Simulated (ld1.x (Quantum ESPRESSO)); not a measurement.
# Pseudopotential generation for germanium: PAW, PBEsol

Task: generate the file, and judge it by its errors in other configurations, its logarithmic derivatives, its ghosts and its cutoff.

Method: ld1.x (Quantum ESPRESSO) 7.5, PBEsol, scalar-relativistic.

## 1. The atom and the settings

The settings as typed:

```
element                 : germanium (Ge, Z = 32)
type                    : PAW
frozen core             : [Ne]
valence charge          : 22
reference configuration : 3s2 3p6 3d10 4s1 4p0 (charge +3)
partial waves           : 3s (bound): rcut 0.85, rcutus 0.95 bohr; 4s (bound): rcut 0.85, rcutus 0.95 bohr; 3p (bound): rcut 0.95, rcutus 1.10 bohr; 4p (bound, empty): rcut 0.95, rcutus 1.10 bohr; 3d (bound): rcut 0.70, rcutus 0.75 bohr; 3d channel at -4.25 Ry: rcut 0.70, rcutus 0.75 bohr
local potential         : all-electron potential smoothed inside 0.95 bohr (lloc = -1)
core correction         : Bessel-smoothed model core inside 0.50 bohr
augmentation charge     : BESSEL, radius 0.80 bohr
```

## 2. Generation

The input, Ge.in:

```
 &input
   title='Ge', zed=32., rel=1, dft='PBESOL', iswitch=3,
   config='[Ar] 3d10 4s1 4p0',
   nld=3, rlderiv=1.20, eminld=-17.0, emaxld=5.0, deld=0.04
 /
 &inputp
   pseudotype=3, lpaw=.true., tm=.true., lloc=-1, rcloc=0.95,
   nlcc=.true., new_core_ps=.true., rcore=0.50,
   which_augfun='BESSEL', rmatch_augfun=0.80,
   file_pseudopw='Ge.UPF', file_wfcaegen='ae.wfc', file_wfcncgen='nc.wfc', file_beta='beta', file_chi='chi', file_wfcusgen='us.wfc'
 /
6
3S  1  0   2.00   0.00  0.85  0.95  0.0
4S  2  0   1.00   0.00  0.85  0.95  0.0
3P  2  1   6.00   0.00  0.95  1.10  0.0
4P  3  1   0.00   0.00  0.95  1.10  0.0
3D  3  2  10.00   0.00  0.70  0.75  0.0
3D  3  2   0.00  -4.25  0.70  0.75  0.0
 &test
   configts(1)='3s2 3p6 3d10 4s1 4p0'
 /
```

Started as:

```console
ld1.x < Ge.in > Ge.out
```

What the program wrote to Ge.out (without the banner and most projector matrices):

```text
     Program LD1 v.7.5
     --------------------------- All-electron run ----------------------------

     Ge
     scalar relativistic calculation

     atomic number is 32.00
     dft =PBESOL   lsd =0 sic =0 latt =0  beta=0.20 tr2=1.0E-14
     Exchange-correlation= PBESOL
                           (   1   4  10   8   0   0   0)
     mesh =1207 r(mesh) = 100.41023 a.u. xmin = -7.00 dx = 0.01250
     1 Ry =  13.60569312 eV, c = 137.03599908

     n l     nl                  e(Ry)          e(Ha)          e(eV)
     1 0     1S 1( 2.00)      -807.5058      -403.7529    -10986.6759
     2 0     2S 1( 2.00)      -103.2434       -51.6217     -1404.6977
     2 1     2P 1( 6.00)       -90.5651       -45.2825     -1232.2006
     3 0     3S 1( 2.00)       -14.8578        -7.4289      -202.1505
     3 1     3P 1( 6.00)       -10.9841        -5.4920      -149.4462
     3 2     3D 1(10.00)        -4.6390        -2.3195       -63.1171
     4 0     4S 1( 1.00)        -2.9684        -1.4842       -40.3870
     4 1     4P 1( 0.00)        -2.2018        -1.1009       -29.9570

     final scf error:  7.2E-15 reached in  38 iterations

     Etot =   -4190.349829 Ry,   -2095.174914 Ha,  -57012.613849 eV

     Ekin =    4266.006466 Ry,    2133.003233 Ha,   58041.974842 eV
     Encl =  -10030.653732 Ry,   -5015.326866 Ha, -136473.996507 eV
     Eh   =    1728.518376 Ry,     864.259188 Ha,   23517.690581 eV
     Exc  =    -154.220939 Ry,     -77.110469 Ha,   -2098.282764 eV

     normalization and overlap integrals

     s(1S/1S) =  1.000000  <r> =   0.0470  <r2> =    0.0030  r(max) =   0.0309
     s(2S/2S) =  1.000000  <r> =   0.2102  <r2> =    0.0521  r(max) =   0.1754
     s(2P/2P) =  1.000000  <r> =   0.1838  <r2> =    0.0414  r(max) =   0.1418
     s(3S/3S) =  1.000000  <r> =   0.6246  <r2> =    0.4499  r(max) =   0.5402
     s(3P/3P) =  1.000000  <r> =   0.6468  <r2> =    0.4923  r(max) =   0.5402
     s(3D/3D) =  1.000000  <r> =   0.7247  <r2> =    0.6659  r(max) =   0.5012
     s(4S/4S) =  1.000000  <r> =   1.8443  <r2> =    3.8505  r(max) =   1.6230
     s(4P/4P) =  1.000000  <r> =   2.1443  <r2> =    5.2299  r(max) =   1.8622

     ------------------------ End of All-electron run ------------------------

     --------------------- Generating PAW atomic setup --------------------

      Generating local potential from pseudized AE potential:
      Matching radius rcloc =   0.9500

      Local pseudo, rcloc= 0.960 Estimated cut-off energy=    25.63 Ry

      Computing core charge for nlcc:

       r > 0.50 : true rho core
      Core charge pseudized with two Bessel functions
      Integrated core pseudo-charge :   1.73
      Wfc-us  3S rcutus= 0.960  Estimated cut-off energy=    57.75 Ry
      Wfc-us  4S rcutus= 0.960  Estimated cut-off energy=   116.28 Ry
      Wfc-us  3P rcutus= 1.088  Estimated cut-off energy=    71.57 Ry
      Wfc-us  4P rcutus= 1.088  Estimated cut-off energy=   135.39 Ry
      Wfc-us  3D rcutus= 0.748  Estimated cut-off energy=   203.94 Ry
      Wfc-us  3D rcutus= 0.748  Estimated cut-off energy=   205.36 Ry

     Required augmentation: BESSEL   radius:    0.800000
     Suggested rho cutoff for augmentation: 152.85 Ry

     Estimated PAW energy = -684.522653 Ryd

     The PAW screened D coefficients
    12.17430     6.17569     0.00000     0.00000     0.00000     0.00000
     6.17569     2.56734     0.00000     0.00000     0.00000     0.00000
     0.00000     0.00000    -5.03891     0.69787     0.00000     0.00000
     0.00000     0.00000     0.69787    -0.46951     0.00000     0.00000
     0.00000     0.00000     0.00000     0.00000    -7.30032    -4.67193
     0.00000     0.00000     0.00000     0.00000    -4.67193    -2.98962

     The PAW descreened D coefficients (US)
     0.86612    -0.28728     0.00000     0.00000     0.00000     0.00000
    -0.28728    -0.79805     0.00000     0.00000     0.00000     0.00000
     0.00000     0.00000     4.05641    -3.15210     0.00000     0.00000
     0.00000     0.00000    -3.15210    -5.33110     0.00000     0.00000
     0.00000     0.00000     0.00000     0.00000    -2.96462    -1.85929
     0.00000     0.00000     0.00000     0.00000    -1.85929    -1.16514

     ------------------- End of pseudopotential generation -------------------

     [... the all-electron block is printed once more ...]


     Computing logarithmic derivative in   1.19487
     Computing logarithmic derivative in   1.19487
     Computing the partial wave expansion
     R is outside the sphere for l=    0 j= 0.00
     R is outside the sphere for l=    0 j= 0.00
     R is outside the sphere for l=    1 j= 0.00
     R is outside the sphere for l=    1 j= 0.00
     R is outside the sphere for l=    2 j= 0.00
     R is outside the sphere for l=    2 j= 0.00

     ---------------------- Testing the pseudopotential ----------------------

     Ge
     scalar relativistic calculation

     atomic number is 32.00   valence charge is 22.00
     dft = SLA  PW   PSX  PSC   lsd =0 sic =0 latt =0  beta=0.20 tr2=1.0E-14
     mesh =1207 r(mesh) = 100.41023 xmin = -7.00 dx = 0.01250

     n l     nl             e AE (Ry)        e PS (Ry)    De AE-PS (Ry)
     1 0     3S   1( 2.00)      -14.85779      -14.85771       -0.00008
     2 1     3P   1( 6.00)      -10.98409      -10.98400       -0.00009
     3 2     3D   1(10.00)       -4.63902       -4.63896       -0.00005
     2 0     4S   1( 1.00)       -2.96839       -2.96835       -0.00005
     3 1     4P   1( 0.00)       -2.20180       -2.20175       -0.00004

     eps = 2.4E-15  iter =  7

     Etot =   -4190.349829 Ry,   -2095.174914 Ha,  -57012.613849 eV
     Etotps =  -684.522779 Ry,    -342.261389 Ha,   -9313.406864 eV

     Ekin =     643.058034 Ry,     321.529017 Ha,    8749.250275 eV
     Encl =   -1627.181544 Ry,    -813.590772 Ha,  -22138.932743 eV
     Ehrt =     453.822055 Ry,     226.911028 Ha,    6174.563616 eV
     Ecxc =    -154.221324 Ry,     -77.110662 Ha,   -2098.288012 eV
     (Ecc =      -5.319030 Ry,      -2.659515 Ha,     -72.369092 eV)

     ---------------------- End of pseudopotential test ----------------------
```

Wall time 2.3 s (1 thread of Neoverse-V1, shared host). (Generation and the later configuration tests together.)

Partial waves on a coarse radial grid (AE all-electron, PS pseudo):

| r (bohr) | 4s AE | 4s PS | 4p AE | 4p PS |
| --- | --- | --- | --- | --- |
| 0.055 | -0.0303 | -0.1796 | -0.1401 | 0.0289 |
| 0.110 | 0.2145 | -0.3459 | -0.2136 | 0.1110 |
| 0.165 | 0.2351 | -0.4872 | -0.1469 | 0.2334 |
| 0.220 | 0.0978 | -0.5942 | -0.0117 | 0.3772 |
| 0.275 | -0.0862 | -0.6613 | 0.1295 | 0.5205 |
| 0.330 | -0.2473 | -0.6865 | 0.2433 | 0.6419 |
| 0.385 | -0.3558 | -0.6717 | 0.3173 | 0.7242 |
| 0.440 | -0.4057 | -0.6217 | 0.3508 | 0.7565 |
| 0.495 | -0.4036 | -0.5436 | 0.3494 | 0.7360 |
| 0.550 | -0.3604 | -0.4453 | 0.3202 | 0.6668 |
| 0.605 | -0.2879 | -0.3347 | 0.2706 | 0.5597 |
| 0.660 | -0.1962 | -0.2185 | 0.2069 | 0.4286 |
| 0.715 | -0.0936 | -0.1020 | 0.1341 | 0.2883 |
| 0.770 | 0.0133 | 0.0115 | 0.0566 | 0.1516 |
| 0.825 | 0.1198 | 0.1200 | -0.0227 | 0.0273 |
| 0.880 | 0.2225 | 0.2228 | -0.1015 | -0.0804 |
| 0.935 | 0.3191 | 0.3191 | -0.1781 | -0.1718 |
| 0.990 | 0.4080 | 0.4080 | -0.2512 | -0.2503 |
| 1.045 | 0.4884 | 0.4884 | -0.3200 | -0.3200 |
| 1.100 | 0.5598 | 0.5598 | -0.3840 | -0.3840 |
| 1.155 | 0.6221 | 0.6221 | -0.4428 | -0.4428 |
| 1.210 | 0.6755 | 0.6755 | -0.4962 | -0.4962 |
| 1.265 | 0.7204 | 0.7204 | -0.5442 | -0.5442 |
| 1.320 | 0.7571 | 0.7571 | -0.5869 | -0.5869 |
| 1.375 | 0.7862 | 0.7862 | -0.6243 | -0.6243 |
| 1.430 | 0.8083 | 0.8083 | -0.6568 | -0.6568 |

## 3. Transferability test

The input, Ge.test.in:

```
 &input
   title='Ge', zed=32., rel=1, dft='PBESOL', iswitch=2,
   config='[Ar] 3d10 4s1 4p0'
 /
 &test
   file_pseudo='Ge.UPF', nconf=8,
   configts(1)='3s2 3p6 3d10 4s1 4p0',
   configts(2)='3s2 3p6 3d10 4s2 4p2',
   configts(3)='3s2 3p6 3d10 4s2 4p1',
   configts(4)='3s2 3p6 3d10 4s2 4p0',
   configts(5)='3s2 3p6 3d10 4s1 4p2',
   configts(6)='3s2 3p5 3d10 4s2 4p2',
   configts(7)='3s2 3p6 3d10 4s2 4p2.3',
   configts(8)='3s1 3p6 3d10 4s2 4p2'
 /
```

Started as:

```console
ld1.x < Ge.test.in > Ge.test.out
```

Ge.test.out, the pseudopotential blocks:

```text
     ---------------------- Testing the pseudopotential ----------------------

     Ge
     scalar relativistic calculation

     atomic number is 32.00   valence charge is 22.00
     dft =SLA  PW   PSX  PSC   lsd =0 sic =0 latt =0  beta=0.20 tr2=1.0E-14
     mesh =1207 r(mesh) = 100.41023 xmin = -7.00 dx = 0.01250

     n l     nl             e AE (Ry)        e PS (Ry)    De AE-PS (Ry)
     1 0     3S   1( 2.00)      -14.85779      -14.85771       -0.00008
     2 1     3P   1( 6.00)      -10.98409      -10.98400       -0.00009
     3 2     3D   1(10.00)       -4.63902       -4.63896       -0.00005
     2 0     4S   1( 1.00)       -2.96839       -2.96835       -0.00005
     3 1     4P   1( 0.00)       -2.20180       -2.20175       -0.00004

     eps = 2.3E-15  iter =  6

     Etot =   -4190.349829 Ry,   -2095.174914 Ha,  -57012.613850 eV
     Etotps =  -684.522780 Ry,    -342.261390 Ha,   -9313.406876 eV

     Ekin =     643.058036 Ry,     321.529018 Ha,    8749.250294 eV
     Encl =   -1627.181547 Ry,    -813.590774 Ha,  -22138.932784 eV
     Ehrt =     453.822056 Ry,     226.911028 Ha,    6174.563628 eV
     Ecxc =    -154.221324 Ry,     -77.110662 Ha,   -2098.288013 eV
     (Ecc =      -5.319030 Ry,      -2.659515 Ha,     -72.369092 eV)

     ---------------------- End of pseudopotential test ----------------------

     ---------------------- Testing the pseudopotential ----------------------

     Ge
     [...]
     n l     nl             e AE (Ry)        e PS (Ry)    De AE-PS (Ry)
     1 0     3S   1( 2.00)      -12.35631      -12.35715        0.00084
     2 1     3P   1( 6.00)       -8.48363       -8.48426        0.00063
     3 2     3D   1(10.00)       -2.15441       -2.15500        0.00059
     2 0     4S   1( 2.00)       -0.86312       -0.86318        0.00006
     3 1     4P   1( 2.00)       -0.28641       -0.28652        0.00011

     eps = 9.6E-15  iter = 20

     Etot =   -4194.589934 Ry,   -2097.294967 Ha,  -57070.303424 eV
     Etotps =  -688.763558 Ry,    -344.381779 Ha,   -9371.105608 eV
     dEtot_ae =      -4.240105 Ry
     dEtot_ps =      -4.240779 Ry,   Delta E=       0.000673 Ry

     [...]
     ---------------------- End of pseudopotential test ----------------------

     ---------------------- Testing the pseudopotential ----------------------

     Ge
     [...]
     n l     nl             e AE (Ry)        e PS (Ry)    De AE-PS (Ry)
     1 0     3S   1( 2.00)      -13.02109      -13.02153        0.00044
     2 1     3P   1( 6.00)       -9.14845       -9.14874        0.00028
     3 2     3D   1(10.00)       -2.81776       -2.81805        0.00029
     2 0     4S   1( 2.00)       -1.46208       -1.46214        0.00005
     3 1     4P   1( 1.00)       -0.82733       -0.82745        0.00012

     eps = 8.5E-15  iter = 15

     Etot =   -4194.042153 Ry,   -2097.021076 Ha,  -57062.850477 eV
     Etotps =  -688.215563 Ry,    -344.107781 Ha,   -9363.649751 eV
     dEtot_ae =      -3.692324 Ry
     dEtot_ps =      -3.692783 Ry,   Delta E=       0.000459 Ry

     [...]
     ---------------------- End of pseudopotential test ----------------------

     ---------------------- Testing the pseudopotential ----------------------

     Ge
     [...]
     n l     nl             e AE (Ry)        e PS (Ry)    De AE-PS (Ry)
     1 0     3S   1( 2.00)      -13.82530      -13.82511       -0.00018
     2 1     3P   1( 6.00)       -9.95258       -9.95230       -0.00028
     3 2     3D   1(10.00)       -3.61817       -3.61794       -0.00024
     2 0     4S   1( 2.00)       -2.15220       -2.15215       -0.00004
     3 1     4P   1( 0.00)       -1.45534       -1.45535        0.00001

     eps = 5.9E-15  iter = 12

     Etot =   -4192.906700 Ry,   -2096.453350 Ha,  -57047.401848 eV
     Etotps =  -687.079854 Ry,    -343.539927 Ha,   -9348.197648 eV
     dEtot_ae =      -2.556871 Ry
     dEtot_ps =      -2.557075 Ry,   Delta E=       0.000204 Ry

     [...]
     ---------------------- End of pseudopotential test ----------------------

     ---------------------- Testing the pseudopotential ----------------------

     Ge
     [...]
     n l     nl             e AE (Ry)        e PS (Ry)    De AE-PS (Ry)
     1 0     3S   1( 2.00)      -13.15254      -13.15328        0.00074
     2 1     3P   1( 6.00)       -9.27945       -9.28011        0.00066
     3 2     3D   1(10.00)       -2.94488       -2.94559        0.00071
     2 0     4S   1( 1.00)       -1.53371       -1.53379        0.00008
     3 1     4P   1( 2.00)       -0.88531       -0.88541        0.00010

     eps = 9.9E-15  iter = 17

     Etot =   -4193.400542 Ry,   -2096.700271 Ha,  -57054.120921 eV
     Etotps =  -687.573994 Ry,    -343.786997 Ha,   -9354.920766 eV
     dEtot_ae =      -3.050713 Ry
     dEtot_ps =      -3.051215 Ry,   Delta E=       0.000501 Ry

     [...]
     ---------------------- End of pseudopotential test ----------------------

     ---------------------- Testing the pseudopotential ----------------------

     Ge
     [...]
     n l     nl             e AE (Ry)        e PS (Ry)    De AE-PS (Ry)
     1 0     3S   1( 2.00)      -13.90166      -13.89775       -0.00391
     2 1     3P   1( 5.00)      -10.01254      -10.00899       -0.00355
     3 2     3D   1(10.00)       -3.62162       -3.61790       -0.00371
     2 0     4S   1( 2.00)       -1.67823       -1.67740       -0.00083
     3 1     4P   1( 2.00)       -0.97211       -0.97204       -0.00007

     eps = 6.4E-15  iter = 22

     Etot =   -4185.366422 Ry,   -2092.683211 Ha,  -56944.811147 eV
     Etotps =  -679.536924 Ry,    -339.768462 Ha,   -9245.570856 eV
     dEtot_ae =       4.983407 Ry
     dEtot_ps =       4.985855 Ry,   Delta E=      -0.002449 Ry

     [...]
     ---------------------- End of pseudopotential test ----------------------

     ---------------------- Testing the pseudopotential ----------------------

     Ge
     [...]
     n l     nl             e AE (Ry)        e PS (Ry)    De AE-PS (Ry)
     1 0     3S   1( 2.00)      -12.19282      -12.19371        0.00089
     2 1     3P   1( 6.00)       -8.32012       -8.32080        0.00067
     3 2     3D   1(10.00)       -1.99101       -1.99163        0.00061
     2 0     4S   1( 2.00)       -0.70991       -0.70996        0.00005
     3 1     4P   1( 2.30)       -0.14877       -0.14886        0.00009

     eps = 9.2E-15  iter =  9

     Etot =   -4194.654849 Ry,   -2097.327425 Ha,  -57071.186637 eV
     Etotps =  -688.828508 Ry,    -344.414254 Ha,   -9371.989293 eV
     dEtot_ae =      -4.305020 Ry
     dEtot_ps =      -4.305728 Ry,   Delta E=       0.000708 Ry

     [...]
     ---------------------- End of pseudopotential test ----------------------

     ---------------------- Testing the pseudopotential ----------------------

     Ge
     [...]
     n l     nl             e AE (Ry)        e PS (Ry)    De AE-PS (Ry)
     1 0     3S   1( 1.00)      -13.91915      -13.91381       -0.00534  !
     2 1     3P   1( 6.00)      -10.02894      -10.02429       -0.00465
     3 2     3D   1(10.00)       -3.63884       -3.63455       -0.00429
     2 0     4S   1( 2.00)       -1.67899       -1.67771       -0.00128
     3 1     4P   1( 2.00)       -0.97230       -0.97233        0.00003

     eps = 7.6E-15  iter = 15

     Etot =   -4181.476441 Ry,   -2090.738220 Ha,  -56891.885252 eV
     Etotps =  -675.647885 Ry,    -337.823943 Ha,   -9192.657784 eV
     dEtot_ae =       8.873388 Ry
     dEtot_ps =       8.874895 Ry,   Delta E=      -0.001506 Ry

     [...]
     ---------------------- End of pseudopotential test ----------------------
```

Excitation and ionisation energies from 3s2 3p6 3d10 4s1 4p0, with the error of the potential.

```csv
valence configuration,charge,ΔE all-electron (eV),error AE − PS (meV)
3s2 3p6 3d10 4s2 4p2,0,-57.690,+9.2
3s2 3p6 3d10 4s2 4p1,+1,-50.237,+6.2
3s2 3p6 3d10 4s2 4p0,+2,-34.788,+2.8
3s2 3p6 3d10 4s1 4p2,+1,-41.507,+6.8
3s2 3p5 3d10 4s2 4p2,+1,67.803,-33
3s2 3p6 3d10 4s2 4p2.3,-0.3,-58.573,+9.6
3s1 3p6 3d10 4s2 4p2,+1,120.729,-20
```

## 4. Logarithmic derivatives

Taken from the files of the generation run. The phase is arctan(r·u′/u) with u = r·R, unwrapped, with energies in Ry. A pole is an energy at which the radial function vanishes at the test radius. The pseudo phase is shifted by a multiple of π to meet the all-electron one at the reference energy. Levels narrower than the energy grid can be missing from the poles. Left out: s, where the overlap operator is not positive , so their phases aren't trusted. The last column is the largest difference on the grid between −1 and +1 Ry.

```tsv
channel	radius (bohr)	reference (Ry)	poles AE	poles PS	window around the reference with phases within 0.05 rad (Ry)	largest difference near zero (rad)
p	1.20	-2.20	-9.87	-9.88	below 1.2	0.029
d	1.20	-4.64	-3.13	-3.13	the whole range	0.004
```

Phases (rad) along the scan:

| E (Ry) | p AE | p PS | d AE | d PS |
| --- | --- | --- | --- | --- |
| -17.00 | 1.284 | 1.275 | 1.344 | 1.344 |
| -16.04 | 1.258 | 1.248 | 1.335 | 1.335 |
| -15.08 | 1.220 | 1.210 | 1.325 | 1.325 |
| -14.12 | 1.157 | 1.145 | 1.313 | 1.313 |
| -13.16 | 1.021 | 1.006 | 1.299 | 1.299 |
| -12.20 | 0.532 | 0.509 | 1.283 | 1.282 |
| -11.24 | -1.039 | -1.040 | 1.262 | 1.262 |
| -10.28 | -1.499 | -1.500 | 1.235 | 1.234 |
| -9.32 | -1.634 | -1.636 | 1.198 | 1.197 |
| -8.36 | -1.702 | -1.706 | 1.142 | 1.142 |
| -7.40 | -1.749 | -1.752 | 1.046 | 1.045 |
| -6.44 | -1.786 | -1.790 | 0.828 | 0.827 |
| -5.48 | -1.821 | -1.824 | 0.073 | 0.072 |
| -4.52 | -1.857 | -1.859 | -1.125 | -1.125 |
| -3.56 | -1.896 | -1.897 | -1.494 | -1.494 |
| -2.60 | -1.941 | -1.941 | -1.637 | -1.637 |
| -1.64 | -1.996 | -1.996 | -1.720 | -1.722 |
| -0.68 | -2.067 | -2.071 | -1.784 | -1.786 |
| 0.28 | -2.164 | -2.179 | -1.841 | -1.844 |
| 1.24 | -2.302 | -2.356 | -1.902 | -1.906 |
| 2.20 | -2.510 | -2.677 | -1.972 | -1.980 |
| 3.16 | -2.824 | -3.250 | -2.063 | -2.075 |
| 4.12 | -3.242 | -3.883 | -2.190 | -2.211 |

## 5. Cutoff and ghost test in a Bessel basis

This step uses the generator's waves and projectors in a separate script. Basis: spherical Bessel functions vanishing at 20 bohr, q² up to the cutoff; potential fixed at the reference.

No cutoffs are read. The overlap operator is not positive in s (lowest eigenvalue -0.005), so the test is not defined there. The ghost test is not conclusive.

## 6. Results

| quantity | value |
| --- | --- |
| cutoffs | not determined |
| bound ghosts | not determined |
| largest test error (AE − PS) | -33 meV, for 3s2 3p5 3d10 4s2 4p2 |
| largest phase difference near zero energy, channels read | 0.029 rad |
| lowest eigenvalue of the overlap (Bessel basis) | -0.005 (s) |

What this shows: The overlap operator is not positive definite in s, so a plane-wave run would break down once the basis is large enough. The worst unpolarised test, 3s2 3p5 3d10 4s2 4p2, is off by 33 meV on 67.8 eV; by total energies transferability rates as fair. No cutoffs are read. Ghosts could not be judged. Near zero energy the phases of the channels with partial waves that could be evaluated agree within 0.029 rad. These are tests on the free atom; a crystal test is still owed.
